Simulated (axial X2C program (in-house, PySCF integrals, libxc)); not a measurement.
**RaP⁺: from the state search to constants**

What are the state, bond length, wavenumber and bond energy of RaP⁺, and what does spin–orbit coupling change?

Method: all-electron X2C, Ra dyall-v3z, P dyall-v3z; program: an in-house X2C program for linear molecules on PySCF integrals.

All values are calculated.

## Step 1: The job

task.json

```json
{
 "zs": [
  88,
  15
 ],
 "q": 1,
 "bas": [
  "dyall-v3z",
  "dyall-v3z"
 ],
 "levels": [
  "PBE0",
  "HF",
  "PBE",
  "PW91"
 ],
 "cc": false,
 "r0": 2.75,
 "npts": 10,
 "nst": 2,
 "ntry": 6
}
```

Keys: zs atomic numbers; q charge; bas basis sets; levels methods (HF also brings MP2); cc coupled cluster on or off; r0 starting distance in Å; npts points asked for on the curve; nst determinants followed; ntry starts of the search.

Command:

```console
python so2c.py task.json out
```

Spin-free means the one-electron spin-free X2C Hamiltonian; two-component (2c) means X2C with spin–orbit coupling and atomic mean-field two-electron Coulomb and Gaunt terms. Basis: Ra dyall-v3z contracted to [15s17p11d7f], P dyall-v3z contracted to [8s7p2d1f]; Gaussian nuclei, density fitting. Masses: Ra 226.025 u, P 30.974 u.

Notation: σ, π±, δ± give the projection m of an orbital's angular momentum (0, ±1, ±2), α and β its spin, Λ and M_S the sums; ω is the projection of a spinor's total angular momentum and Ω the sum. Logs are in hartree.

The results follow Hamiltonian by Hamiltonian and level by level.

## Step 2: Search for the lowest determinant

PBE0 moves the distance from 2.750 Å to 3.024 Å and compares determinants there.

Spin-free determinants:

| ΔE (eV) | state | open shells |
| --- | --- | --- |
| 0.00 | M_S = 1, Λ = 0 | beyond closed shells: π+α, π-α |
| 0.62 | M_S = 1, Λ = 1 | beyond closed shells: σα, π+α, π+β, π-α |
| 0.90 | M_S = 0, Λ = 1 | beyond closed shells: σβ, π+α, π+β, π-α |
| 0.94 | M_S = 0, Λ = 2 | beyond closed shells: π+α, π+β |
| 0.94 | M_S = 0, Λ = 0 | beyond closed shells: π+β, π-α |
| 1.64 | M_S = 2, Λ = 0 | beyond closed shells: 2 × σα, π+α, π-α |
| 2.33 | M_S = 0, Λ = 0 | beyond closed shells: 2 × σβ, π+α, π-α |

Two-component determinants:

| ΔE (eV) | state | open shells |
| --- | --- | --- |
| 0.00 | Ω = 1 | excess of +ω over −ω: ω = -1/2, ω = 3/2 |
| 0.59 | Ω = 2 | excess of +ω over −ω: ω = 1/2, ω = 3/2 |
| 0.89 | Ω = 0 | closed shell |
| 0.93 | Ω = 1 | excess of +ω over −ω: 2 × ω = 1/2 |
| 0.99 | Ω = 0 | closed shell |
| 2.32 | Ω = 0 | excess of +ω over −ω: 3 × ω = 1/2, ω = -3/2 |
| 2.94 | Ω = 3 | excess of +ω over −ω: 2 × ω = 3/2 |

## Step 3: PBE0, spin-free

State followed: M_S = 1, Λ = 0 (beyond closed shells: π+α, π-α). The scan is laid around 3.024 Å, a first estimate of the minimum, and this SCF restarts from the orbitals of the search.

Output at 3.024 Å:

```text
spin-free X2C-1e  PBE0
basis functions 216  fitting functions 1204  grid points 5086
iter        total energy     max residual
   1     -25323.398883107     9.81e-06
   2     -25323.398883111     5.99e-06
   3     -25323.398883113     2.80e-06
converged
one-electron -34908.10278284  Coulomb 9824.38235029  exact exchange -115.88756204  xc functional -354.78094091  nuclear repulsion 230.99005239
```

Along the bond, energies from the lowest point:

| R (Å) | E (eV) | μ (D) | HOMO (eV) | LUMO (eV) | iterations |
| --- | --- | --- | --- | --- | --- |
| 2.631 | 0.6185 | -4.90 | -9.34 | -7.13 | 11 |
| 2.752 | 0.2536 | -5.39 | -9.29 | -6.86 | 11 |
| 2.843 | 0.0986 | -5.72 | -9.23 | -6.68 | 11 |
| 2.933 | 0.0201 | -6.01 | -9.17 | -6.52 | 11 |
| 3.024 | 0.0000 | -6.27 | -9.11 | -6.37 | 3 |
| 3.130 | 0.0311 | -6.50 | -9.03 | -6.37 | 12 |
| 3.236 | 0.1038 | -6.67 | -8.94 | -6.42 | 12 |
| 3.372 | 0.2360 | -6.75 | -8.83 | -6.47 | 12 |
| 3.538 | 0.4254 | -6.57 | -8.70 | -6.51 | 12 |
| 3.780 | 0.6954 | -5.73 | -8.58 | -6.53 | 12 |

Dipoles are positive if P is the positive end and refer to the centre of mass.

Outer orbitals at the reference distance:

| symmetry | occupied | ε (eV) | atomic character |
| --- | --- | --- | --- |
| π+α | yes | -23.52 | 100% Ra p |
| π-α | yes | -23.52 | 100% Ra p |
| π-β | yes | -23.49 | 100% Ra p |
| π+β | yes | -23.49 | 100% Ra p |
| σα | yes | -23.42 | 94% Ra p, 3% P s |
| σβ | yes | -23.33 | 96% Ra p |
| σα | yes | -18.93 | 78% P s, 9% Ra p, 6% Ra d |
| σβ | yes | -16.68 | 79% P s, 7% Ra d, 7% Ra p |
| π+α | yes | -10.27 | 85% P p, 9% Ra d, 4% Ra f |
| π-α | yes | -10.27 | 85% P p, 9% Ra d, 4% Ra f |
| σα | yes | -9.74 | 74% P p, 11% Ra s, 9% Ra d |
| σβ | yes | -9.11 | 70% P p, 14% Ra s, 10% Ra d |
| π-β | no | -6.37 | 64% P p, 30% Ra d, 3% Ra p |
| π+β | no | -6.37 | 64% P p, 30% Ra d, 3% Ra p |
| σα | no | -6.32 | 74% Ra s, 16% Ra d, 5% Ra p |
| σβ | no | -6.29 | 69% Ra s, 19% Ra d, 6% Ra p |

PBE0 fields in the half plane through the axis: z from -2.4 to 5.4 Å across, distance from the axis 0.15 to 2.25 Å upwards; Ra lies at z = 0 and P at z = 3.024 Å; the ELF is damped to zero where the density is low.

log10 density (e/bohr³). Ten even steps from '0' (-4.42 ) to '9' (2.04 ):
```
000111111111112222221111000
011122222222222222222221100
111223333333233333333322110
112233444443333344443332211
122334455544434444444433221
223345566655444455555443321
223445677765444555655543321
223455689865544557875544322
```

ELF. Ten even steps from '0' (0.00 ) to '9' (0.96 ):
```
000000000000012221111100000
000000011000014443343321000
000011244310025666666653100
011124677741026777788776310
112356777773127888889987630
223567643465237987579998741
234676356535338960206999862
335675436345448927681999862
```

Re = 3.016 Å, ωe = 233.1 cm⁻¹, ωexe = 0.739 cm⁻¹, Be = 0.06803 cm⁻¹, De = 1.42 eV, μ = -6.24 D.

## Step 4: HF, spin-free

Output at 3.024 Å:

```text
spin-free X2C-1e  HF
basis functions 216  fitting functions 1204  grid points 5086
iter        total energy     max residual
   1     -25316.280628335     6.36e-01
   2     -25316.316165265     7.05e-03
   3     -25316.317029465     1.72e-03
   4     -25316.317147970     9.18e-04
   5     -25316.317184751     4.78e-04
   6     -25316.317201963     2.76e-04
   7     -25316.317207411     1.68e-04
   8     -25316.317210936     8.49e-05
   9     -25316.317212667     3.57e-05
  10     -25316.317213001     1.57e-05
  11     -25316.317213069     7.32e-06
  12     -25316.317213077     2.71e-06
  13     -25316.317213078     1.23e-06
converged
one-electron -34906.43926913  Coulomb 9822.81181707  exact exchange -463.67981340  xc functional 0.00000000  nuclear repulsion 230.99005239
```

No constants are quoted: the solution changes its character somewhere along the scan, so the fit is set aside.

## Step 5: PBE, spin-free

Output at 3.024 Å:

```text
spin-free X2C-1e  PBE
basis functions 216  fitting functions 1204  grid points 5086
iter        total energy     max residual
   1     -25323.792150516     2.10e-01
   2     -25323.794556581     5.74e-03
   3     -25323.785618453     1.10e-02
   4     -25323.796900915     1.69e-03
   5     -25323.796925515     2.40e-04
   6     -25323.796928261     1.40e-04
   7     -25323.796929832     4.80e-06
   8     -25323.796929833     3.08e-06
converged
one-electron -34907.70638242  Coulomb 9823.94548529  exact exchange 0.00000000  xc functional -471.02608509  nuclear repulsion 230.99005239
```

Re = 3.038 Å, ωe = 221.8 cm⁻¹, ωexe = 0.751 cm⁻¹, Be = 0.06704 cm⁻¹, De = 1.54 eV, μ = -5.32 D.

## Step 6: PW91, spin-free

Output at 3.024 Å:

```text
spin-free X2C-1e  PW91
basis functions 216  fitting functions 1204  grid points 5086
iter        total energy     max residual
   1     -25326.056207810     2.31e-01
   2     -25326.059579586     6.29e-03
   3     -25326.050114973     1.11e-02
   4     -25326.062030497     8.25e-04
   5     -25326.062055756     5.87e-04
   6     -25326.062080761     8.38e-05
   7     -25326.062081181     2.26e-05
   8     -25326.062081207     7.23e-06
   9     -25326.062081211     1.15e-06
  10     -25326.062081211     4.95e-07
converged
one-electron -34908.36436824  Coulomb 9824.63324017  exact exchange 0.00000000  xc functional -473.32100553  nuclear repulsion 230.99005239
```

Re = 3.038 Å, ωe = 222.6 cm⁻¹, ωexe = 0.733 cm⁻¹, Be = 0.06704 cm⁻¹, De = 1.57 eV, μ = -5.32 D.

## Step 7: Correlated methods, spin-free

Correlated methods: 14 electrons correlated (frozen shells, counted by type: Ra 5 s, 4 p, 3 d, 1 f; P 2 s, 1 p), 254 virtual spinors in MP2.

MP2: No constants are quoted: the reference changes its character somewhere along the scan, so the fit is set aside.

## Step 8: A higher determinant, spin-free

State: M_S = 1, Λ = 1 (beyond closed shells: σα, π+α, π+β, π-α).

Output at the reference distance:

```text
spin-free X2C-1e  PBE0
basis functions 216  fitting functions 1204  grid points 5086
iter        total energy     max residual
   1     -25323.376220841     1.03e-05
   2     -25323.376220843     1.22e-05
converged
one-electron -34906.92379114  Coulomb 9823.19790232  exact exchange -115.88094316  xc functional -354.75944125  nuclear repulsion 230.99005239
```

| R (Å) | E above the lowest PBE0 point (eV) |
| --- | --- |
| 2.631 | 0.596 |
| 2.752 | 0.475 |
| 2.843 | 0.473 |
| 2.933 | 0.524 |
| 3.024 | 0.617 |
| 3.130 | 0.760 |
| 3.236 | 0.930 |
| 3.372 | 1.170 |
| 3.538 | 1.475 |

Re = 2.800 Å, ωe = 274.6 cm⁻¹, ωexe = 0.628 cm⁻¹, Be = 0.07893 cm⁻¹, μ = -6.29 D. Te = 0.47 eV.

## Step 9: The spin-free curves together

Energy (eV) of the followed determinant, spin-free, from each level's lowest point:

| R (Å) | PBE0 | HF (jumps) | MP2 (its reference jumps) | PBE | PW91 |
| --- | --- | --- | --- | --- | --- |
| 2.631 | 0.619 | 0.887 | 0.711 | 0.647 | 0.650 |
| 2.752 | 0.254 | 0.419 | 0.310 | 0.278 | 0.279 |
| 2.843 | 0.099 | 0.202 | 0.133 | 0.117 | 0.117 |
| 2.933 | 0.020 | 0.071 | 0.036 | 0.030 | 0.030 |
| 3.024 | 0.000 | 0.008 | 0.000 | 0.000 | 0.000 |
| 3.130 | 0.031 | 0.000 | 0.014 | 0.018 | 0.018 |
| 3.236 | 0.104 | 0.042 | 0.068 | 0.077 | 0.078 |
| 3.372 | 0.236 | 0.121 | 0.245 | 0.192 | 0.194 |
| 3.538 | 0.425 | 0.100 | 0.422 | 0.363 | 0.368 |
| 3.780 | 0.695 | 0.091 | 0.531 | 0.628 | 0.638 |

## Step 10: PBE0, 2c

State followed: Ω = 1 (excess of +ω over −ω: ω = -1/2, ω = 3/2). The scan is laid around 3.024 Å, a first estimate of the minimum, and this SCF restarts from the orbitals of the search.

Output at 3.024 Å:

```text
two-component X2C + atomic mean field  PBE0
basis functions 216  fitting functions 1204  grid points 5086
iter        total energy     max residual
   1     -25341.119147881     1.83e-05
   2     -25341.119147926     1.20e-05
   3     -25341.119147939     9.37e-06
   4     -25341.119147958     1.66e-06
   5     -25341.119147959     2.05e-07
converged
one-electron -34898.55523863  Coulomb 9823.46511443  exact exchange -115.92240893  xc functional -355.02806384  nuclear repulsion 230.99005239  atomic mean-field constant -26.06860337
```

Along the bond, energies from the lowest point:

| R (Å) | E (eV) | μ (D) | HOMO (eV) | LUMO (eV) | iterations |
| --- | --- | --- | --- | --- | --- |
| 2.631 | 0.6018 | -4.88 | -9.36 | -7.19 | 14 |
| 2.752 | 0.2441 | -5.36 | -9.31 | -6.91 | 13 |
| 2.843 | 0.0929 | -5.68 | -9.26 | -6.73 | 12 |
| 2.933 | 0.0175 | -5.97 | -9.19 | -6.57 | 11 |
| 3.024 | 0.0000 | -6.22 | -9.13 | -6.44 | 5 |
| 3.130 | 0.0337 | -6.46 | -9.04 | -6.40 | 12 |
| 3.236 | 0.1087 | -6.63 | -8.96 | -6.44 | 12 |
| 3.372 | 0.2433 | -6.71 | -8.85 | -6.49 | 12 |
| 3.538 | 0.4351 | -6.53 | -8.72 | -6.53 | 12 |
| 3.780 | 0.7074 | -5.68 | -8.59 | -6.55 | 13 |

Dipoles are positive if P is the positive end and refer to the centre of mass.

Outer spinors at the reference distance:

| ω | occupied | ε (eV) | atomic character | λ mixture |
| --- | --- | --- | --- | --- |
| -1/2 | yes | -27.50 | 99% Ra p | 68% π, 32% σ |
| 1/2 | yes | -27.49 | 99% Ra p | 68% π, 32% σ |
| 1/2 | yes | -21.89 | 92% Ra p, 6% P s | 69% σ, 31% π |
| 3/2 | yes | -21.85 | 100% Ra p | 100% π |
| -3/2 | yes | -21.82 | 100% Ra p | 100% π |
| -1/2 | yes | -21.78 | 96% Ra p | 69% σ, 31% π |
| 1/2 | yes | -18.89 | 75% P s, 12% Ra p, 6% Ra d | 98% σ, 2% π |
| -1/2 | yes | -16.67 | 78% P s, 7% Ra p, 7% Ra d | 100% σ |
| -1/2 | yes | -10.30 | 85% P p, 9% Ra d, 4% Ra f | 100% π |
| 3/2 | yes | -10.25 | 85% P p, 9% Ra d, 4% Ra f | 100% π |
| 1/2 | yes | -9.76 | 74% P p, 11% Ra s, 9% Ra d | 100% σ |
| -1/2 | yes | -9.13 | 70% P p, 14% Ra s, 10% Ra d | 100% σ |
| 1/2 | no | -6.44 | 51% P p, 27% Ra d, 15% Ra s | 80% π, 20% σ |
| -3/2 | no | -6.36 | 64% P p, 31% Ra d, 2% Ra f | 100% π |
| 1/2 | no | -6.32 | 59% Ra s, 19% Ra d, 16% P p | 80% σ, 20% π |
| -1/2 | no | -6.31 | 69% Ra s, 18% Ra d, 7% Ra p | 100% σ |

PBE0 fields in the half plane through the axis: z from -2.4 to 5.4 Å across, distance from the axis 0.15 to 2.25 Å upwards; Ra lies at z = 0 and P at z = 3.024 Å; the ELF is damped to zero where the density is low.

log10 density (e/bohr³). Ten even steps from ' ' (-4.42 ) to '@' (2.04 ):
```
      ......................::::::::::::........      
  ......::::::::::::::::::::::::::::::::::::::....    
......::::--------------::------------------::::....  
....::::----==========----------========------::::....
..::::----====++++++======--================----::::..
::::----==++++******++++========++++++++++====----::..
::::--====++**######**++======++++++**++++++==----::..
::::--==++++**%%@@%%**++++====++++##%%##++++====--::::
```

ELF. Ten even steps from '0' (0.00 ) to '9' (0.96 ):
```
000000000000012221111100000
000000011000013443343321000
000011234310025666666653100
011124567641026777788776310
122356777773127888889987630
223567643465237987579998741
234676356545338960206999862
335675436345348927681999862
```

Re = 3.011 Å, ωe = 234.0 cm⁻¹, ωexe = 0.737 cm⁻¹, Be = 0.06826 cm⁻¹, De = 1.44 eV, μ = -6.19 D.

## Step 11: HF, 2c

The SCF at the reference distance of 3.024 Å:

```text
two-component X2C + atomic mean field  HF
basis functions 216  fitting functions 1204  grid points 5086
iter        total energy     max residual
   1     -25333.858310912     1.04e+00
   2     -25333.894062917     7.94e-03
   3     -25333.894938312     1.73e-03
   4     -25333.895058913     9.13e-04
   5     -25333.895094776     4.79e-04
   6     -25333.895111801     2.69e-04
   7     -25333.895117051     1.65e-04
   8     -25333.895120517     8.47e-05
   9     -25333.895122384     3.51e-05
  10     -25333.895122805     2.28e-05
  11     -25333.895122913     1.97e-05
  12     -25333.895122959     1.72e-05
  13     -25333.895122999     1.44e-05
  14     -25333.895123053     9.23e-06
  15     -25333.895123090     2.97e-06
  16     -25333.895123095     1.40e-06
  17     -25333.895123095     7.59e-07
converged
one-electron -34896.90404568  Coulomb 9821.90445704  exact exchange -463.81698346  xc functional 0.00000000  nuclear repulsion 230.99005239  atomic mean-field constant -26.06860337
```

No constants are quoted: the solution changes its character somewhere along the scan, so the fit is set aside.

## Step 12: PBE, 2c

The SCF at the reference distance of 3.024 Å:

```text
two-component X2C + atomic mean field  PBE
basis functions 216  fitting functions 1204  grid points 5086
iter        total energy     max residual
   1     -25341.562120817     3.44e-01
   2     -25341.564609722     5.63e-03
   3     -25341.555934649     1.10e-02
   4     -25341.566885609     1.68e-03
   5     -25341.566912688     2.37e-04
   6     -25341.566915418     1.40e-04
   7     -25341.566917031     4.47e-06
   8     -25341.566917031     3.17e-06
converged
one-electron -34898.15722296  Coulomb 9823.02769624  exact exchange 0.00000000  xc functional -471.35883932  nuclear repulsion 230.99005239  atomic mean-field constant -26.06860337
```

Re = 3.033 Å, ωe = 222.8 cm⁻¹, ωexe = 0.751 cm⁻¹, Be = 0.06729 cm⁻¹, De = 1.55 eV, μ = -5.28 D.

## Step 13: PW91, 2c

The SCF at the reference distance of 3.024 Å:

```text
two-component X2C + atomic mean field  PW91
basis functions 216  fitting functions 1204  grid points 5086
iter        total energy     max residual
   1     -25343.838408243     3.30e-01
   2     -25343.841936440     6.03e-03
   3     -25343.833006276     1.10e-02
   4     -25343.844254061     7.41e-04
   5     -25343.844262267     5.78e-04
   6     -25343.844287141     8.61e-05
   7     -25343.844287583     2.40e-05
   8     -25343.844287612     7.11e-06
   9     -25343.844287616     1.07e-06
  10     -25343.844287616     4.54e-07
converged
one-electron -34898.81419947  Coulomb 9823.71470209  exact exchange 0.00000000  xc functional -473.66623925  nuclear repulsion 230.99005239  atomic mean-field constant -26.06860337
```

Re = 3.033 Å, ωe = 223.6 cm⁻¹, ωexe = 0.734 cm⁻¹, Be = 0.06729 cm⁻¹, De = 1.58 eV, μ = -5.28 D.

## Step 14: MP2, 2c

Correlated methods: 14 electrons correlated (frozen shells, counted by type: Ra 5 s, 4 p, 3 d, 1 f; P 2 s, 1 p), 254 virtual spinors in MP2.

MP2: No constants are quoted: the reference changes its character somewhere along the scan, so the fit is set aside.

## Step 15: A higher determinant, 2c

State: Ω = 2 (excess of +ω over −ω: ω = 1/2, ω = 3/2).

Output at the reference distance:

```text
two-component X2C + atomic mean field  PBE0
basis functions 216  fitting functions 1204  grid points 5086
iter        total energy     max residual
   1     -25341.097291019     8.27e-06
   2     -25341.097291031     6.31e-06
   3     -25341.097291034     5.60e-06
   4     -25341.097291045     1.15e-06
   5     -25341.097291045     6.30e-07
converged
one-electron -34897.40814569  Coulomb 9822.31144108  exact exchange -115.91557481  xc functional -355.00646063  nuclear repulsion 230.99005239  atomic mean-field constant -26.06860337
```

| R (Å) | E above the lowest PBE0 point (eV) |
| --- | --- |
| 2.631 | 0.551 |
| 2.752 | 0.439 |
| 2.843 | 0.442 |
| 2.933 | 0.499 |
| 3.024 | 0.595 |
| 3.130 | 0.742 |
| 3.236 | 0.915 |
| 3.372 | 1.154 |
| 3.538 | 1.326 |

No constants are quoted: the solution changes its character somewhere along the scan, so the fit is set aside.

## Step 16: The 2c curves together

Energy (eV) of the followed determinant, 2c, from each level's lowest point:

| R (Å) | PBE0 | HF (jumps) | MP2 (its reference jumps) | PBE | PW91 |
| --- | --- | --- | --- | --- | --- |
| 2.631 | 0.602 | 0.854 | 0.721 | 0.630 | 0.632 |
| 2.752 | 0.244 | 0.406 | 0.303 | 0.268 | 0.269 |
| 2.843 | 0.093 | 0.193 | 0.128 | 0.111 | 0.111 |
| 2.933 | 0.017 | 0.066 | 0.034 | 0.027 | 0.027 |
| 3.024 | 0.000 | 0.006 | 0.000 | 0.000 | 0.000 |
| 3.130 | 0.034 | 0.000 | 0.016 | 0.021 | 0.021 |
| 3.236 | 0.109 | 0.044 | 0.072 | 0.082 | 0.083 |
| 3.372 | 0.243 | 0.126 | 0.254 | 0.199 | 0.201 |
| 3.538 | 0.435 | 0.105 | 0.434 | 0.373 | 0.378 |
| 3.780 | 0.707 | 0.098 | 0.543 | 0.640 | 0.650 |

The whole job took 4.7 min on 1 thread of Arm Neoverse N1, shared host; peak memory 0.48 GiB.

## Step 17: What came out

Lowest determinant that the search found at its distance, spin-free: M_S = 1, Λ = 0 (beyond closed shells: π+α, π-α).

Lowest determinant that the search found at its distance, 2c: Ω = 1 (excess of +ω over −ω: ω = -1/2, ω = 3/2).

```
Hamiltonian  level  Re (Å)  ωe (cm⁻¹)  De (eV)  μ (D)
  spin-free   PBE0   3.016      233.1     1.42  -6.24
  spin-free    PBE   3.038      221.8     1.54  -5.32
  spin-free   PW91   3.038      222.6     1.57  -5.32
         2c   PBE0   3.011      234.0     1.44  -6.19
         2c    PBE   3.033      222.8     1.55  -5.28
         2c   PW91   3.033      223.6     1.58  -5.28
```

Dipoles are positive if P is the positive end and refer to the centre of mass. No constants: spin-free HF (the solution changes its character somewhere along the scan, so the fit is set aside); spin-free MP2 (the reference changes its character somewhere along the scan, so the fit is set aside); 2c HF (the solution changes its character somewhere along the scan, so the fit is set aside); 2c MP2 (the reference changes its character somewhere along the scan, so the fit is set aside).

Time per point (s) on 1 thread of Arm Neoverse N1, shared host (2c runs); the times are rough: PBE0 2.3, PBE 0.74, PW91 0.74.

**Reading.** At PBE0, going from spin-free to two-component changes Re by -5 mÅ, ωe by +0.4 %; the spin-free picture holds up (part of it comes from the scalar share of the two-electron terms). It costs about 1.7 times the time. De moves by +0.01 eV; both De rest on single-determinant atoms, which can miss part of an open shell's spin–orbit lowering.

De refers to Ra+ + P, each in the lowest determinant found, which need not be this curve's own limit. Each curve is one determinant whose occupation by symmetry is held fixed; it was picked as the lowest of a PBE0 search that is not exhaustive. Dissociation energies refer to the lowest single-determinant-based atoms at the same level and basis. Density functionals use the spin component along the axis (collinear). With several unpaired electrons one determinant need not be a pure state. The spin-free determinant is spin-contaminated at some levels.
